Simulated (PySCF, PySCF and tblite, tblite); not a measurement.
# C7H12FN2+: conformers and averaged spectra

Aim: find the conformers of C7H12FN2+ (`CCC[n+]1cc(F)cn1C`), weigh them, and average their properties.

Computed with tblite 0.8.0 (tight binding) and PySCF 2.14.0 (DFT, with response routines of our own); each step states its level. Atoms count from 0 throughout.

### 1 The starting structure

22 atoms, charge 1, multiplicity 1; geometry from: MMFF94s geometry.

Bonds of the start (Å): C0–C1 1.53, C0–H10 1.10, C0–H11 1.09, C0–H12 1.09, C1–C2 1.50, C1–H13 1.10, C1–H14 1.10, C2–H15 1.08, C2–H16 1.09, C2–N3 1.47, C4–C5 1.43, C4–H17 1.08, C5–C7 1.43, C5–F6 1.34, C7–H18 1.09, C7–N8 1.42, C9–H19 1.09, C9–H20 1.09, C9–H21 1.09, N3–C4 1.40, N3–N8 1.56, N8–C9 1.45.

### 2 GFN2-xTB relaxation, conformer 1

What the job is given:

```
{"job": {"xc": "GFN2-xTB", "basis": "xTB", "kind": "relax"}, "charge": 1, "multiplicity": 1}
C      2.607300     0.026100     0.619800
C      1.619200    -1.125300     0.466300
C      0.667300    -0.951200    -0.684400
N     -0.262000     0.173200    -0.484300
C     -0.222900     1.473400    -0.989000
C     -1.354800     2.225000    -0.529600
F     -1.613600     3.502800    -0.830900
C     -2.138500     1.382500     0.319400
N     -1.549400     0.094500     0.398400
C     -2.006700    -1.082100     1.119300
H      2.075500     0.956000     0.870900
H      3.158100     0.184100    -0.302800
H      3.309700    -0.178200     1.432000
H      2.199700    -2.052700     0.316500
H      1.066600    -1.239700     1.415000
H      1.198900    -0.775200    -1.611300
H      0.056300    -1.848200    -0.817900
H      0.582700     1.767800    -1.643700
H     -3.062900     1.597500     0.846700
H     -2.037300    -1.923900     0.429900
H     -3.001400    -0.898900     1.534300
H     -1.302300    -1.288100     1.926400
```

Launch:

```
$ OMP_NUM_THREADS=1 python ens_run.py task.json out
```

This one command runs the whole study; its stages follow in the order run.

The log of the run:

```text
step      E/eV     max force
  0    -849.80894    4.450
  1    -850.40310    2.230
  2    -850.65843    1.330
  3    -850.75401    0.839
  4    -850.84991    0.579
  5    -850.87849    0.426
  6    -850.92110    0.359
  7    -850.93660    0.382
  8    -850.94724    0.178
  9    -850.95091    0.110
 10    -850.95350    0.119
 11    -850.95561    0.119
 12    -850.95765    0.113
 13    -850.95915    0.077
 14    -850.96031    0.087
 15    -850.96132    0.080
 16    -850.96240    0.075
 17    -850.96365    0.085
 18    -850.96506    0.097
 19    -850.96655    0.101
 20    -850.96800    0.094
 21    -850.96921    0.079
 22    -850.97003    0.057
 23    -850.97053    0.044
 24    -850.97090    0.041
 25    -850.97127    0.041
 26    -850.97161    0.040
 27    -850.97161    0.040
 28    -850.97175    0.023
 29    -850.97190    0.026
 30    -850.97197    0.025
 31    -850.97221    0.043
 32    -850.97250    0.053
 33    -850.97284    0.046
 34    -850.97320    0.051
 35    -850.97360    0.053
 36    -850.97402    0.050
 37    -850.97442    0.045
 38    -850.97477    0.048
 39    -850.97509    0.045
 40    -850.97541    0.050
 41    -850.97575    0.041
 42    -850.97610    0.051
 43    -850.97646    0.052
 44    -850.97683    0.051
 45    -850.97722    0.045
 46    -850.97761    0.044
 47    -850.97799    0.043
 48    -850.97839    0.042
 49    -850.97889    0.053
 50    -850.97946    0.057
 51    -850.98001    0.058
 52    -850.98050    0.066
 53    -850.98097    0.054
 54    -850.98149    0.055
 55    -850.98196    0.049
 56    -850.98229    0.039
 57    -850.98253    0.037
 58    -850.98275    0.036
 59    -850.98295    0.043
 60    -850.98308    0.031
 61    -850.98317    0.022
 62    -850.98325    0.020
 63    -850.98336    0.027
 64    -850.98346    0.031
 65    -850.98354    0.022
 66    -850.98360    0.018
 67    -850.98367    0.020
 68    -850.98375    0.021
 69    -850.98385    0.020
 70    -850.98395    0.019
 71    -850.98405    0.024
 72    -850.98417    0.028
 73    -850.98429    0.025
 74    -850.98441    0.023
 75    -850.98451    0.024
 76    -850.98462    0.023
 77    -850.98475    0.028
 78    -850.98489    0.026
 79    -850.98500    0.021
 80    -850.98509    0.020
 81    -850.98515    0.019
 82    -850.98522    0.018
 83    -850.98529    0.020
 84    -850.98537    0.019
 85    -850.98543    0.016
 86    -850.98547    0.016
 87    -850.98551    0.014
 88    -850.98555    0.018
 89    -850.98560    0.022
 90    -850.98566    0.018
 91    -850.98570    0.015
 92    -850.98574    0.014
 93    -850.98577    0.013
 94    -850.98581    0.016
 95    -850.98585    0.013
 96    -850.98590    0.013
 97    -850.98594    0.014
 98    -850.98598    0.016
 99    -850.98602    0.015
100    -850.98605    0.011
101    -850.98608    0.010
102    -850.98610    0.009
103    -850.98611    0.008
104    -850.98612    0.007
105    -850.98613    0.006
106    -850.98614    0.005
107    -850.98615    0.005
108    -850.98615    0.004
```

Relaxing gained 1.177 eV and moved the atoms by 0.20 Å on average (rms).

**GFN2-xTB relaxation, conformer 2**

What the job is given:

```
{"job": {"xc": "GFN2-xTB", "basis": "xTB", "kind": "relax"}, "charge": 1, "multiplicity": 1}
C      3.024000    -1.030700     0.186500
C      1.780900    -0.148500     0.350800
C      0.785900    -0.381500    -0.753500
N     -0.405400     0.463100    -0.574100
C     -0.673900     1.754000    -1.030400
C     -1.975100     2.179400    -0.600300
F     -2.533900     3.362800    -0.871600
C     -2.550400     1.130100     0.184000
N     -1.660300     0.029500     0.250700
C     -1.824300    -1.248700     0.918400
H      3.723300    -0.849800     0.998200
H      3.516400    -0.815100    -0.758000
H      2.741400    -2.087500     0.209800
H      1.325000    -0.364700     1.327600
H      2.083700     0.909600     0.382700
H      1.210200    -0.130800    -1.719200
H      0.454800    -1.419800    -0.788700
H      0.055600     2.267700    -1.635300
H     -3.517800     1.086500     0.676100
H     -2.759900    -1.268100     1.468700
H     -0.994100    -1.382400     1.614700
H     -1.816500    -2.035700     0.161800
```

The log of the run:

```text
step      E/eV     max force
  0    -849.81228    4.544
  1    -850.41625    2.272
  2    -850.66900    1.375
  3    -850.75857    0.851
  4    -850.84487    0.544
  5    -850.86869    0.426
  6    -850.90783    0.352
  7    -850.92269    0.381
  8    -850.93352    0.169
  9    -850.93790    0.127
 10    -850.94133    0.140
 11    -850.94418    0.128
 12    -850.94719    0.122
 13    -850.94978    0.118
 14    -850.95216    0.114
 15    -850.95431    0.110
 16    -850.95629    0.114
 17    -850.95811    0.095
 18    -850.95974    0.097
 19    -850.96114    0.101
 20    -850.96231    0.081
 21    -850.96320    0.057
 22    -850.96377    0.043
 23    -850.96412    0.034
 24    -850.96412    0.034
 25    -850.96426    0.029
 26    -850.96462    0.033
 27    -850.96473    0.030
 28    -850.96492    0.022
 29    -850.96502    0.031
 30    -850.96513    0.031
 31    -850.96522    0.024
 32    -850.96529    0.022
 33    -850.96536    0.018
 34    -850.96542    0.025
 35    -850.96548    0.019
 36    -850.96553    0.015
 37    -850.96557    0.017
 38    -850.96562    0.019
 39    -850.96568    0.024
 40    -850.96576    0.020
 41    -850.96584    0.020
 42    -850.96592    0.022
 43    -850.96600    0.021
 44    -850.96606    0.019
 45    -850.96612    0.022
 46    -850.96619    0.023
 47    -850.96626    0.028
 48    -850.96632    0.019
 49    -850.96636    0.012
 50    -850.96639    0.014
 51    -850.96643    0.020
 52    -850.96649    0.031
 53    -850.96657    0.030
 54    -850.96663    0.018
 55    -850.96666    0.011
 56    -850.96668    0.012
 57    -850.96669    0.012
 58    -850.96671    0.011
 59    -850.96673    0.009
 60    -850.96674    0.009
 61    -850.96675    0.009
 62    -850.96677    0.014
 63    -850.96679    0.012
 64    -850.96680    0.007
 65    -850.96681    0.006
 66    -850.96682    0.005
 67    -850.96682    0.004
 68    -850.96683    0.003
```

Relaxing gained 1.155 eV and moved the atoms by 0.11 Å on average (rms).

### 3 GFN2-xTB relaxation, conformer 3

What the job is given:

```
{"job": {"xc": "GFN2-xTB", "basis": "xTB", "kind": "relax"}, "charge": 1, "multiplicity": 1}
C     -1.804000     0.878500     1.274900
C     -2.064300     0.708500    -0.223900
C     -1.182800    -0.392500    -0.823800
N      0.226900    -0.044200    -0.796100
C      0.946900     0.882500    -1.550400
C      2.326700     0.869700    -1.184400
F      3.289200     1.638800    -1.716600
C      2.520000    -0.099300    -0.139600
N      1.283300    -0.721200     0.157900
C      0.972000    -1.762900     1.122600
H     -2.009800    -0.050900     1.816900
H     -2.480600     1.649400     1.680300
H     -0.786600     1.190400     1.484900
H     -3.110000     0.449800    -0.373400
H     -1.880400     1.665800    -0.721300
H     -1.346800    -1.341700    -0.301800
H     -1.462700    -0.531900    -1.875300
H      0.438800     1.472100    -2.297300
H      3.411800    -0.388900     0.386300
H      0.230000    -1.391300     1.825300
H      1.878300    -2.029500     1.669700
H      0.593700    -2.631700     0.584500
```

The log of the run:

```text
step      E/eV     max force
  0    -849.78827    4.492
  1    -850.40355    2.378
  2    -850.66191    1.301
  3    -850.75468    0.821
  4    -850.84945    0.565
  5    -850.87436    0.438
  6    -850.91454    0.364
  7    -850.93042    0.457
  8    -850.94289    0.205
  9    -850.94737    0.136
 10    -850.95109    0.151
 11    -850.95407    0.137
 12    -850.95683    0.117
 13    -850.95871    0.075
 14    -850.96014    0.092
 15    -850.96140    0.086
 16    -850.96263    0.097
 17    -850.96384    0.084
 18    -850.96497    0.089
 19    -850.96600    0.096
 20    -850.96690    0.076
 21    -850.96759    0.062
 22    -850.96806    0.041
 23    -850.96840    0.038
 24    -850.96840    0.038
 25    -850.96856    0.033
 26    -850.96892    0.033
 27    -850.96903    0.030
 28    -850.96926    0.026
 29    -850.96939    0.040
 30    -850.96955    0.042
 31    -850.96969    0.029
 32    -850.96982    0.023
 33    -850.96993    0.022
 34    -850.97006    0.037
 35    -850.97020    0.033
 36    -850.97033    0.028
 37    -850.97044    0.029
 38    -850.97057    0.028
 39    -850.97074    0.038
 40    -850.97095    0.034
 41    -850.97117    0.032
 42    -850.97138    0.033
 43    -850.97156    0.029
 44    -850.97171    0.027
 45    -850.97186    0.030
 46    -850.97200    0.032
 47    -850.97215    0.035
 48    -850.97227    0.025
 49    -850.97235    0.015
 50    -850.97240    0.016
 51    -850.97246    0.022
 52    -850.97255    0.032
 53    -850.97266    0.036
 54    -850.97276    0.026
 55    -850.97282    0.016
 56    -850.97285    0.012
 57    -850.97288    0.014
 58    -850.97291    0.015
 59    -850.97294    0.010
 60    -850.97296    0.011
 61    -850.97298    0.011
 62    -850.97300    0.013
 63    -850.97302    0.011
 64    -850.97304    0.010
 65    -850.97305    0.009
 66    -850.97306    0.008
 67    -850.97307    0.007
 68    -850.97308    0.006
 69    -850.97309    0.006
 70    -850.97310    0.008
 71    -850.97311    0.009
 72    -850.97312    0.007
 73    -850.97313    0.007
 74    -850.97314    0.006
 75    -850.97315    0.006
 76    -850.97316    0.008
 77    -850.97317    0.008
 78    -850.97318    0.008
 79    -850.97319    0.007
 80    -850.97320    0.006
 81    -850.97321    0.007
 82    -850.97322    0.008
 83    -850.97323    0.006
 84    -850.97323    0.007
 85    -850.97324    0.006
 86    -850.97325    0.005
 87    -850.97325    0.005
 88    -850.97326    0.005
 89    -850.97326    0.004
 90    -850.97326    0.004
 91    -850.97327    0.005
 92    -850.97327    0.004
```

Relaxing gained 1.185 eV and moved the atoms by 0.12 Å on average (rms).

### 4 Shieldings, conformer 1: PBE0/pcSseg-1

What the job is given:

```
{"job": {"xc": "PBE0", "basis": "pcSseg-1", "kind": "nmr", "pop": true}, "charge": 1, "multiplicity": 1}
C      2.506859     0.155337     0.556847
C      1.584397    -1.055661     0.543753
C      0.544572    -0.992117    -0.585193
N     -0.352360     0.128105    -0.428332
C     -0.166713     1.363759    -0.905449
C     -1.214583     2.149364    -0.442622
F     -1.407060     3.424061    -0.687094
C     -2.017990     1.320870     0.329955
N     -1.460703     0.104731     0.321925
C     -1.966217    -1.079509     0.957485
H      1.964756     1.072956     0.775876
H      3.015885     0.265299    -0.397120
H      3.263277     0.027950     1.325312
H      2.174074    -1.958563     0.385355
H      1.090377    -1.150508     1.512088
H      1.057842    -0.867270    -1.540696
H     -0.036491    -1.914925    -0.623560
H      0.659741     1.629998    -1.534903
H     -2.924746     1.548562     0.855430
H     -2.251715    -1.827569     0.215065
H     -2.848777    -0.815421     1.535758
H     -1.224836    -1.510064     1.631159
```

The log of the run:

```text
coarse grid: 18256 points
cycle   1  E = -482.2802204027  dE =  2.070e+00  |g| = 6.679e-01  |ddm| = 4.132e+00
cycle   2  E = -482.1460838674  dE =  1.341e-01  |g| = 1.081e+00  |ddm| = 1.481e+00
cycle   3  E = -482.3742027972  dE = -2.281e-01  |g| = 1.154e-01  |ddm| = 8.844e-01
cycle   4  E = -482.3762164136  dE = -2.014e-03  |g| = 6.711e-02  |ddm| = 1.326e-01
cycle   5  E = -482.3772391312  dE = -1.023e-03  |g| = 1.457e-02  |ddm| = 5.552e-02
cycle   6  E = -482.3772710211  dE = -3.189e-05  |g| = 4.750e-03  |ddm| = 1.267e-02
cycle   7  E = -482.3772751827  dE = -4.162e-06  |g| = 6.425e-04  |ddm| = 4.177e-03
final grid: 176512 points
cycle   8  E = -482.4412966828  dE = -7.931e-05  |g| = 9.670e-03  |ddm| = 4.240e-02
cycle   9  E = -482.4412888938  dE =  7.789e-06  |g| = 1.164e-02  |ddm| = 1.658e-02
cycle  10  E = -482.4413188724  dE = -2.998e-05  |g| = 2.153e-03  |ddm| = 1.011e-02
cycle  11  E = -482.4413197496  dE = -8.773e-07  |g| = 5.356e-04  |ddm| = 2.026e-03
cycle  12  E = -482.4413198022  dE = -5.254e-08  |g| = 1.935e-04  |ddm| = 4.494e-04
cycle  13  E = -482.4413198085  dE = -6.279e-09  |g| = 5.076e-05  |ddm| = 1.710e-04
cycle  14  E = -482.4413198090  dE = -4.964e-10  |g| = 1.422e-05  |ddm| = 4.503e-05
converged SCF energy = -482.4413198090

GIAO shielding tensors (ppm)
atom      isotropic    diamagn.    paramagn.     s11        s22        s33       span
  0 C      174.930     249.504     -74.575    161.860    175.937    186.991     25.131
  1 C      160.344     250.004     -89.660    152.716    156.863    171.453     18.737
  2 C      132.851     250.806    -117.955    104.013    135.791    158.749     54.736
  3 N       48.670     335.366    -286.697    -32.209     36.963    141.255    173.464
  4 C       52.582     255.924    -203.342    -13.386     36.751    134.381    147.766
  5 C       28.284     260.667    -232.383    -13.371     15.146     83.078     96.450
  6 F      336.518     466.771    -130.253    267.601    297.196    444.757    177.155
  7 C       53.286     254.215    -200.929     -9.857     38.068    131.645    141.502
  8 N       60.338     332.456    -272.119    -26.260     67.485    139.788    166.047
  9 C      150.515     246.854     -96.339    128.934    136.069    186.543     57.608
 10 H       30.947      32.488      -1.542     25.377     32.323     35.140      9.762
 11 H       30.739      30.109       0.631     26.896     27.775     37.547     10.651
 12 H       29.847      27.603       2.244     24.687     26.660     38.194     13.508
 13 H       29.556      29.794      -0.238     23.960     27.667     37.042     13.082
 14 H       30.012      32.832      -2.819     24.545     30.321     35.171     10.625
 15 H       27.587      32.106      -4.518     23.109     26.388     33.265     10.156
 16 H       27.050      32.680      -5.631     22.268     27.410     31.470      9.202
 17 H       23.741      32.008      -8.267     20.441     23.887     26.895      6.454
 18 H       23.725      29.086      -5.360     20.328     24.884     25.965      5.637
 19 H       27.605      28.495      -0.890     22.950     25.382     34.484     11.534
 20 H       27.331      27.053       0.278     22.048     26.133     33.812     11.764
 21 H       27.632      30.334      -2.702     22.073     27.600     33.223     11.151
```

Run time: 3 min. Hardware: 1 thread of Intel Xeon at 2.50GHz, shared host; peak memory 1.1 GiB.

This run: HOMO -12.18 eV, LUMO -5.70 eV.

### 5 Shieldings, conformer 2: PBE0/pcSseg-1

What the job is given:

```
{"job": {"xc": "PBE0", "basis": "pcSseg-1", "kind": "nmr", "pop": false}, "charge": 1, "multiplicity": 1}
C      2.937928    -0.994762     0.194975
C      1.702919    -0.128226     0.403642
C      0.676196    -0.391513    -0.706946
N     -0.501439     0.429154    -0.553273
C     -0.668648     1.669670    -1.025057
C     -1.898793     2.125154    -0.569420
F     -2.442690     3.293648    -0.812889
C     -2.441228     1.099742     0.194685
N     -1.563559     0.090396     0.187578
C     -1.713413    -1.189161     0.821750
H      3.664733    -0.794923     0.976068
H      3.402318    -0.781083    -0.763535
H      2.683683    -2.050845     0.228586
H      1.267972    -0.342894     1.381309
H      1.985817     0.925188     0.387518
H      1.122765    -0.152568    -1.674319
H      0.388535    -1.444227    -0.715547
H      0.055512     2.161864    -1.644230
H     -3.378361     1.060491     0.714753
H     -2.642259    -1.192006     1.387779
H     -0.887821    -1.385488     1.506715
H     -1.760579    -1.988223     0.079008
```

The log of the run:

```text
coarse grid: 18256 points
cycle   1  E = -482.2812170011  dE =  2.066e+00  |g| = 6.711e-01  |ddm| = 4.138e+00
cycle   2  E = -482.1409647642  dE =  1.403e-01  |g| = 1.096e+00  |ddm| = 1.511e+00
cycle   3  E = -482.3762149045  dE = -2.353e-01  |g| = 1.123e-01  |ddm| = 8.983e-01
cycle   4  E = -482.3780276309  dE = -1.813e-03  |g| = 6.799e-02  |ddm| = 1.311e-01
cycle   5  E = -482.3790807205  dE = -1.053e-03  |g| = 1.405e-02  |ddm| = 5.625e-02
cycle   6  E = -482.3791100301  dE = -2.931e-05  |g| = 4.839e-03  |ddm| = 1.249e-02
cycle   7  E = -482.3791144050  dE = -4.375e-06  |g| = 6.360e-04  |ddm| = 4.226e-03
final grid: 176512 points
cycle   8  E = -482.4416119994  dE = -6.721e-05  |g| = 9.185e-03  |ddm| = 4.030e-02
cycle   9  E = -482.4416069971  dE =  5.002e-06  |g| = 1.054e-02  |ddm| = 1.522e-02
cycle  10  E = -482.4416326506  dE = -2.565e-05  |g| = 1.932e-03  |ddm| = 8.860e-03
cycle  11  E = -482.4416333652  dE = -7.146e-07  |g| = 4.528e-04  |ddm| = 1.807e-03
cycle  12  E = -482.4416334030  dE = -3.782e-08  |g| = 1.702e-04  |ddm| = 4.016e-04
cycle  13  E = -482.4416334079  dE = -4.921e-09  |g| = 4.219e-05  |ddm| = 1.443e-04
cycle  14  E = -482.4416334082  dE = -3.340e-10  |g| = 1.432e-05  |ddm| = 4.024e-05
converged SCF energy = -482.4416334082

GIAO shielding tensors (ppm)
atom      isotropic    diamagn.    paramagn.     s11        s22        s33       span
  0 C      174.194     245.012     -70.818    166.275    167.374    188.931     22.656
  1 C      155.340     250.635     -95.295    135.474    156.753    173.793     38.319
  2 C      132.725     252.348    -119.623     98.442    130.728    169.004     70.562
  3 N       42.192     334.545    -292.353    -35.926     24.161    138.340    174.265
  4 C       54.385     254.667    -200.282     -8.801     36.254    135.703    144.505
  5 C       27.610     263.781    -236.171    -14.556     14.320     83.066     97.622
  6 F      335.202     465.838    -130.637    264.186    296.078    445.341    181.155
  7 C       53.731     253.424    -199.693     -8.738     38.404    131.526    140.264
  8 N       59.654     331.627    -271.973    -28.018     67.209    139.770    167.788
  9 C      150.381     248.504     -98.123    128.734    135.950    186.458     57.724
 10 H       29.838      26.351       3.487     25.140     26.531     37.845     12.705
 11 H       30.445      27.861       2.584     25.674     28.555     37.106     11.433
 12 H       30.538      28.443       2.096     25.588     28.999     37.028     11.440
 13 H       29.768      33.745      -3.977     24.550     31.335     33.418      8.868
 14 H       29.799      32.873      -3.075     24.552     30.489     34.355      9.802
 15 H       27.432      32.882      -5.450     22.294     28.135     31.867      9.573
 16 H       27.568      34.278      -6.710     22.855     29.127     30.723      7.868
 17 H       23.703      31.272      -7.569     20.217     24.152     26.741      6.525
 18 H       23.770      28.696      -4.925     20.360     24.854     26.097      5.737
 19 H       27.310      27.746      -0.436     22.041     26.216     33.673     11.632
 20 H       27.665      31.431      -3.766     22.264     27.555     33.176     10.912
 21 H       27.596      29.393      -1.797     23.025     25.547     34.216     11.192
```

It took 2.5 min on 1 thread of Intel Xeon at 2.50GHz, shared host; peak memory 1.1 GiB.

Key values: HOMO -12.18 eV, LUMO -5.70 eV.

(Part 1 of 2 ends here.)
